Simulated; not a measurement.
**Shell filling in a parabolic well with ω = 0.107 hartree*, N = 29 to 33**

Which level does each new electron take in a parabolic well with ω = 0.107 hartree*, and at which counts is the dot hardest to charge further? Each count tries a few candidate levels and keeps the lowest.

Method: non-relativistic spin-polarised Kohn-Sham, LDA (Slater exchange, Perdew-Wang correlation), spherically averaged shells; computed with a radial solver, version 2.

**1. What is given**

```
well                     : a parabolic well with ω = 0.107 hartree*
functional               : LDA (Slater exchange, Perdew-Wang correlation)
levels                   : named by radial order: 1s, 1p, 1d, 2s, 1f and so on
units                    : effective atomic units, hartree* and bohr*
configuration carried in : 1s2 1p6 1d10 2s2 1f(up 7, down 1) (N = 28, energy 50.520191)
```

Each count now gets its runs.

**2. 29 electrons**

Next run: add 1f down. Settings:

```ini
kind = parabolic
xc = PW
omega = 0.107  # hartree
z = 0  # e
electrons = 29
background = 0  # e
configuration = 1s2 1p6 1d10 2s2 1f(up 7, down 2)
```

The run is started by

```
$ python run_model.py task.json out
```

task.json names the series; the program runs every candidate in turn, and a move starts from the lowest state found so far. In the records, mag is the spin moment and err the last SCF error; their hartree and bohr are effective units.

Results of the run (chosen fields of its result record, rounded):

```text
status: converged
energy_total [hartree]: 53.6054051
energy_kinetic [hartree]: 1.699336
energy_external [hartree]: 18.56026
energy_hartree [hartree]: 37.057
energy_xc [hartree]: -3.711194
energy_background [hartree]: 0.0
orbitals [level, occupation, hartree, mean radius in bohr]:
  - ["1s up", 1, 3.04048, 8.39257]
  - ["1p up", 3, 3.05875, 9.76413]
  - ["1d up", 5, 3.08265, 10.5775]
  - ["2s up", 1, 3.09657, 7.80536]
  - ["1f up", 7, 3.11192, 11.1714]
  - ["1s down", 1, 3.04576, 7.95114]
  - ["1p down", 3, 3.06614, 9.58377]
  - ["1d down", 5, 3.09098, 10.5148]
  - ["2s down", 1, 3.10036, 8.08709]
  - ["1f down", 2, 3.12063, 11.1654]
r2_mean [bohr^2]: 111.8017
mag [bohr magneton]: 5
err: 8.4e-11
```

Next run: add 2p up. Changed: configuration = 1s2 1p6 1d10 2s2 1f(up 7, down 1) 2p(up 1, down 0).

Result:

```text
status: converged
energy_total [hartree]: 53.6214355
energy_kinetic [hartree]: 1.712047
energy_external [hartree]: 18.56829
energy_hartree [hartree]: 37.04746
energy_xc [hartree]: -3.706363
energy_background [hartree]: 0.0
orbitals [level, occupation, hartree, mean radius in bohr]:
  - ["1s up", 1, 3.0401, 8.66794]
  - ["1p up", 3, 3.05717, 9.85861]
  - ["1d up", 5, 3.08058, 10.6195]
  - ["2s up", 1, 3.09836, 7.76583]
  - ["1f up", 7, 3.10961, 11.1909]
  - ["2p up", 1, 3.13696, 8.75952]
  - ["1s down", 1, 3.04989, 8.44961]
  - ["1p down", 3, 3.06792, 9.77487]
  - ["1d down", 5, 3.09176, 10.5934]
  - ["2s down", 1, 3.10673, 7.88186]
  - ["1f down", 1, 3.12095, 11.1992]
r2_mean [bohr^2]: 111.8501
mag [bohr magneton]: 7
err: 8.6e-10
```

Next run: add 2p down. Changed: configuration = 1s2 1p6 1d10 2s2 1f(up 7, down 1) 2p(up 0, down 1).

Result:

```text
status: converged
energy_total [hartree]: 53.6260799
energy_kinetic [hartree]: 1.71333
energy_external [hartree]: 18.57082
energy_hartree [hartree]: 37.04477
energy_xc [hartree]: -3.702846
energy_background [hartree]: 0.0
orbitals [level, occupation, hartree, mean radius in bohr]:
  - ["1s up", 1, 3.04239, 8.90571]
  - ["1p up", 3, 3.05846, 9.95255]
  - ["1d up", 5, 3.08139, 10.6526]
  - ["2s up", 1, 3.10264, 7.63657]
  - ["1f up", 7, 3.11022, 11.1989]
  - ["1s down", 1, 3.04683, 8.18384]
  - ["1p down", 3, 3.06609, 9.65748]
  - ["1d down", 5, 3.09055, 10.5501]
  - ["2s down", 1, 3.10272, 8.06825]
  - ["1f down", 1, 3.11999, 11.1869]
  - ["2p down", 1, 3.14147, 8.82287]
r2_mean [bohr^2]: 111.8654
mag [bohr magneton]: 5
err: 6.5e-10
```

Next run: move 1f up to 1f down. Changed: configuration = 1s2 1p6 1d10 2s2 1f(up 6, down 3).

Result:

```text
status: converged
energy_total [hartree]: 53.6123628
energy_kinetic [hartree]: 1.698421
energy_external [hartree]: 18.56329
energy_hartree [hartree]: 37.05419
energy_xc [hartree]: -3.70353
energy_background [hartree]: 0.0
orbitals [level, occupation, hartree, mean radius in bohr]:
  - ["1s up", 1, 3.04139, 8.30925]
  - ["1p up", 3, 3.06004, 9.73125]
  - ["1d up", 5, 3.0841, 10.5659]
  - ["2s up", 1, 3.09709, 7.85511]
  - ["1f up", 6, 3.11344, 11.1699]
  - ["1s down", 1, 3.04455, 8.04578]
  - ["1p down", 3, 3.06446, 9.62427]
  - ["1d down", 5, 3.08908, 10.5289]
  - ["2s down", 1, 3.09935, 8.02353]
  - ["1f down", 3, 3.11865, 11.1668]
r2_mean [bohr^2]: 111.8199
mag [bohr magneton]: 3
err: 8.9e-10
```

| candidate | configuration | above the lowest (hartree*) |
| --- | --- | --- |
| add 1f down | 1s2 1p6 1d10 2s2 1f(up 7, down 2) | lowest |
| add 2p up | 1s2 1p6 1d10 2s2 1f(up 7, down 1) 2p(up 1, down 0) | 0.0160 |
| add 2p down | 1s2 1p6 1d10 2s2 1f(up 7, down 1) 2p(up 0, down 1) | 0.0207 |
| move 1f up to 1f down | 1s2 1p6 1d10 2s2 1f(up 6, down 3) | 0.00696 |

Kept: 1s2 1p6 1d10 2s2 1f(up 7, down 2).

**3. Electron number 30**

Next run: add 1f down. Settings:

```ini
kind = parabolic
xc = PW
omega = 0.107  # hartree
z = 0  # e
electrons = 30
background = 0  # e
configuration = 1s2 1p6 1d10 2s2 1f(up 7, down 3)
```

Results of the run (chosen fields of its result record, rounded):

```text
status: converged
energy_total [hartree]: 56.7612596
energy_kinetic [hartree]: 1.751446
energy_external [hartree]: 19.63469
energy_hartree [hartree]: 39.2134
energy_xc [hartree]: -3.838277
energy_background [hartree]: 0.0
orbitals [level, occupation, hartree, mean radius in bohr]:
  - ["1s up", 1, 3.1133, 8.34383]
  - ["1p up", 3, 3.1318, 9.81599]
  - ["1d up", 5, 3.15545, 10.6656]
  - ["2s up", 1, 3.1675, 7.93522]
  - ["1f up", 7, 3.18424, 11.2746]
  - ["1s down", 1, 3.11728, 7.98385]
  - ["1p down", 3, 3.13748, 9.66931]
  - ["1d down", 5, 3.16189, 10.6153]
  - ["2s down", 1, 3.17048, 8.1699]
  - ["1f down", 3, 3.19098, 11.27]
r2_mean [bohr^2]: 114.3313
mag [bohr magneton]: 4
err: 5.5e-10
```

Next run: add 2p up. Changed: configuration = 1s2 1p6 1d10 2s2 1f(up 7, down 2) 2p(up 1, down 0).

Result:

```text
status: converged
energy_total [hartree]: 56.7775606
energy_kinetic [hartree]: 1.764102
energy_external [hartree]: 19.64302
energy_hartree [hartree]: 39.20264
energy_xc [hartree]: -3.832198
energy_background [hartree]: 0.0
orbitals [level, occupation, hartree, mean radius in bohr]:
  - ["1s up", 1, 3.11301, 8.63611]
  - ["1p up", 3, 3.13024, 9.91376]
  - ["1d up", 5, 3.1534, 10.7075]
  - ["2s up", 1, 3.16922, 7.87822]
  - ["1f up", 7, 3.18196, 11.2931]
  - ["2p up", 1, 3.20753, 8.81383]
  - ["1s down", 1, 3.12134, 8.50273]
  - ["1p down", 3, 3.13915, 9.8651]
  - ["1d down", 5, 3.16256, 10.6942]
  - ["2s down", 1, 3.17673, 7.94704]
  - ["1f down", 2, 3.1912, 11.3028]
r2_mean [bohr^2]: 114.3798
mag [bohr magneton]: 6
err: 4.7e-10
```

Next run: add 2p down. Changed: configuration = 1s2 1p6 1d10 2s2 1f(up 7, down 2) 2p(up 0, down 1).

Result:

```text
status: converged
energy_total [hartree]: 56.7812799
energy_kinetic [hartree]: 1.765179
energy_external [hartree]: 19.64505
energy_hartree [hartree]: 39.20048
energy_xc [hartree]: -3.829432
energy_background [hartree]: 0.0
orbitals [level, occupation, hartree, mean radius in bohr]:
  - ["1s up", 1, 3.1154, 8.89146]
  - ["1p up", 3, 3.13157, 10.0145]
  - ["1d up", 5, 3.15423, 10.743]
  - ["2s up", 1, 3.17341, 7.73041]
  - ["1f up", 7, 3.18258, 11.3022]
  - ["1s down", 1, 3.11833, 8.22473]
  - ["1p down", 3, 3.13739, 9.74399]
  - ["1d down", 5, 3.16142, 10.6497]
  - ["2s down", 1, 3.17278, 8.14126]
  - ["1f down", 2, 3.19031, 11.2899]
  - ["2p down", 1, 3.21115, 8.87006]
r2_mean [bohr^2]: 114.3917
mag [bohr magneton]: 4
err: 2e-10
```

Next run: move 1f up to 1f down. Changed: configuration = 1s2 1p6 1d10 2s2 1f(up 6, down 4).

Result:

```text
status: converged
energy_total [hartree]: 56.7663017
energy_kinetic [hartree]: 1.750787
energy_external [hartree]: 19.63689
energy_hartree [hartree]: 39.21135
energy_xc [hartree]: -3.832723
energy_background [hartree]: 0.0
orbitals [level, occupation, hartree, mean radius in bohr]:
  - ["1s up", 1, 3.11419, 8.25738]
  - ["1p up", 3, 3.13308, 9.78181]
  - ["1d up", 5, 3.15691, 10.6538]
  - ["2s up", 1, 3.16807, 7.98921]
  - ["1f up", 6, 3.18577, 11.2733]
  - ["1s down", 1, 3.11618, 8.07803]
  - ["1p down", 3, 3.13592, 9.70907]
  - ["1d down", 5, 3.16012, 10.629]
  - ["2s down", 1, 3.16955, 8.10627]
  - ["1f down", 4, 3.18913, 11.2711]
r2_mean [bohr^2]: 114.3441
mag [bohr magneton]: 2
err: 1.4e-10
```

| candidate | configuration | above the lowest (hartree*) |
| --- | --- | --- |
| add 1f down | 1s2 1p6 1d10 2s2 1f(up 7, down 3) | lowest |
| add 2p up | 1s2 1p6 1d10 2s2 1f(up 7, down 2) 2p(up 1, down 0) | 0.0163 |
| add 2p down | 1s2 1p6 1d10 2s2 1f(up 7, down 2) 2p(up 0, down 1) | 0.0200 |
| move 1f up to 1f down | 1s2 1p6 1d10 2s2 1f(up 6, down 4) | 0.00504 |

The series goes on from 1s2 1p6 1d10 2s2 1f(up 7, down 3).

From the same record, its empty bound levels (hartree) and its density (bohr, e/bohr³):

```text
empty: [["2p up", 3.2073], ["1g up", 3.2179], ["2d up", 3.2501], ["2p down", 3.2103], ["1g down", 3.2246], ["2d down", 3.2536]]
r: [0.4277, 1.502, 2.577, 3.652, 4.727, 5.801, 6.876, 7.951, 9.026, 10.1, 11.18, 12.25, 13.32, 14.4, 15.47, 16.55, 17.62, 18.7, 19.77, 20.85]
n: [0.003933, 0.003668, 0.003195, 0.002685, 0.00233, 0.002259, 0.002485, 0.002898, 0.00329, 0.003408, 0.003048, 0.002237, 0.001282, 0.0005462, 0.0001719, 3.885e-05, 6.48e-06, 7.8e-07, 7.025e-08, 4.578e-09]
```

**4. Electron number 31**

Next run: add 1f down. Settings:

```ini
kind = parabolic
xc = PW
omega = 0.107  # hartree
z = 0  # e
electrons = 31
background = 0  # e
configuration = 1s2 1p6 1d10 2s2 1f(up 7, down 4)
```

Results of the run (chosen fields of its result record, rounded):

```text
status: converged
energy_total [hartree]: 59.9871575
energy_kinetic [hartree]: 1.80223
energy_external [hartree]: 20.73188
energy_hartree [hartree]: 41.41967
energy_xc [hartree]: -3.966617
energy_background [hartree]: 0.0
orbitals [level, occupation, hartree, mean radius in bohr]:
  - ["1s up", 1, 3.18531, 8.28593]
  - ["1p up", 3, 3.20407, 9.86377]
  - ["1d up", 5, 3.2275, 10.7517]
  - ["2s up", 1, 3.23779, 8.07314]
  - ["1f up", 7, 3.25584, 11.3762]
  - ["1s down", 1, 3.18812, 8.01073]
  - ["1p down", 3, 3.20818, 9.75152]
  - ["1d down", 5, 3.23217, 10.7136]
  - ["2s down", 1, 3.23999, 8.25593]
  - ["1f down", 4, 3.26072, 11.3727]
r2_mean [bohr^2]: 116.826
mag [bohr magneton]: 3
err: 1.2e-09
```

Next run: add 2p up. Changed: configuration = 1s2 1p6 1d10 2s2 1f(up 7, down 3) 2p(up 1, down 0).

Result:

```text
status: converged
energy_total [hartree]: 60.003642
energy_kinetic [hartree]: 1.814823
energy_external [hartree]: 20.74045
energy_hartree [hartree]: 41.40781
energy_xc [hartree]: -3.959436
energy_background [hartree]: 0.0
orbitals [level, occupation, hartree, mean radius in bohr]:
  - ["1s up", 1, 3.18513, 8.59508]
  - ["1p up", 3, 3.20254, 9.96503]
  - ["1d up", 5, 3.22548, 10.7936]
  - ["2s up", 1, 3.23943, 7.99854]
  - ["1f up", 7, 3.25358, 11.3938]
  - ["2p up", 1, 3.27742, 8.8696]
  - ["1s down", 1, 3.19213, 8.54956]
  - ["1p down", 3, 3.20974, 9.95175]
  - ["1d down", 5, 3.23275, 10.7925]
  - ["2s down", 1, 3.24613, 8.01542]
  - ["1f down", 3, 3.26087, 11.4045]
r2_mean [bohr^2]: 116.8742
mag [bohr magneton]: 5
err: 1.9e-09
```

Next run: add 2p down. Changed: configuration = 1s2 1p6 1d10 2s2 1f(up 7, down 3) 2p(up 0, down 1).

Result:

```text
status: converged
energy_total [hartree]: 60.0065074
energy_kinetic [hartree]: 1.81569
energy_external [hartree]: 20.74202
energy_hartree [hartree]: 41.40614
energy_xc [hartree]: -3.957346
energy_background [hartree]: 0.0
orbitals [level, occupation, hartree, mean radius in bohr]:
  - ["1s up", 1, 3.18761, 8.86817]
  - ["1p up", 3, 3.2039, 10.0728]
  - ["1d up", 5, 3.22631, 10.8315]
  - ["2s up", 1, 3.24353, 7.83195]
  - ["1f up", 7, 3.25421, 11.4039]
  - ["1s down", 1, 3.18915, 8.25924]
  - ["1p down", 3, 3.20806, 9.82697]
  - ["1d down", 5, 3.23168, 10.7471]
  - ["2s down", 1, 3.24224, 8.21785]
  - ["1f down", 3, 3.26005, 11.3912]
  - ["2p down", 1, 3.28022, 8.91769]
r2_mean [bohr^2]: 116.8831
mag [bohr magneton]: 3
err: 3.8e-10
```

Next run: move 1f up to 1f down. Changed: configuration = 1s2 1p6 1d10 2s2 1f(up 6, down 5).

Result:

```text
status: converged
energy_total [hartree]: 59.9904116
energy_kinetic [hartree]: 1.801807
energy_external [hartree]: 20.73329
energy_hartree [hartree]: 41.41834
energy_xc [hartree]: -3.963032
energy_background [hartree]: 0.0
orbitals [level, occupation, hartree, mean radius in bohr]:
  - ["1s up", 1, 3.18618, 8.19641]
  - ["1p up", 3, 3.20535, 9.82809]
  - ["1d up", 5, 3.22896, 10.7395]
  - ["2s up", 1, 3.23841, 8.13115]
  - ["1f up", 6, 3.25737, 11.3749]
  - ["1s down", 1, 3.18712, 8.10487]
  - ["1p down", 3, 3.20672, 9.79087]
  - ["1d down", 5, 3.23051, 10.7269]
  - ["2s down", 1, 3.23914, 8.192]
  - ["1f down", 5, 3.25899, 11.3738]
r2_mean [bohr^2]: 116.8339
mag [bohr magneton]: 1
err: 4.4e-10
```

| candidate | configuration | above the lowest (hartree*) |
| --- | --- | --- |
| add 1f down | 1s2 1p6 1d10 2s2 1f(up 7, down 4) | lowest |
| add 2p up | 1s2 1p6 1d10 2s2 1f(up 7, down 3) 2p(up 1, down 0) | 0.0165 |
| add 2p down | 1s2 1p6 1d10 2s2 1f(up 7, down 3) 2p(up 0, down 1) | 0.0193 |
| move 1f up to 1f down | 1s2 1p6 1d10 2s2 1f(up 6, down 5) | 0.00325 |

Kept: 1s2 1p6 1d10 2s2 1f(up 7, down 4).

(Part 1 of 2 ends here.)
